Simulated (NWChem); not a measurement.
Species: C2HF3; SMILES FC=C(F)F

Computed with NWChem. Pople sets run with spherical d functions. All runs use the structure optimised with PBE0/def2-SVP. Level: PBE/6-31G* with SMD (1 M gas to 1 M solution), gas-phase geometry.

Task: Among these, which solvent gives the highest value of “cavity-dispersion-structure term (kcal/mol)”?
A) water
B) n-hexane
C) diethyl ether
D) chloroform

Result: A, water. Values: n-hexane 1.0; diethyl ether 1.2; chloroform 1.3; water 4.7
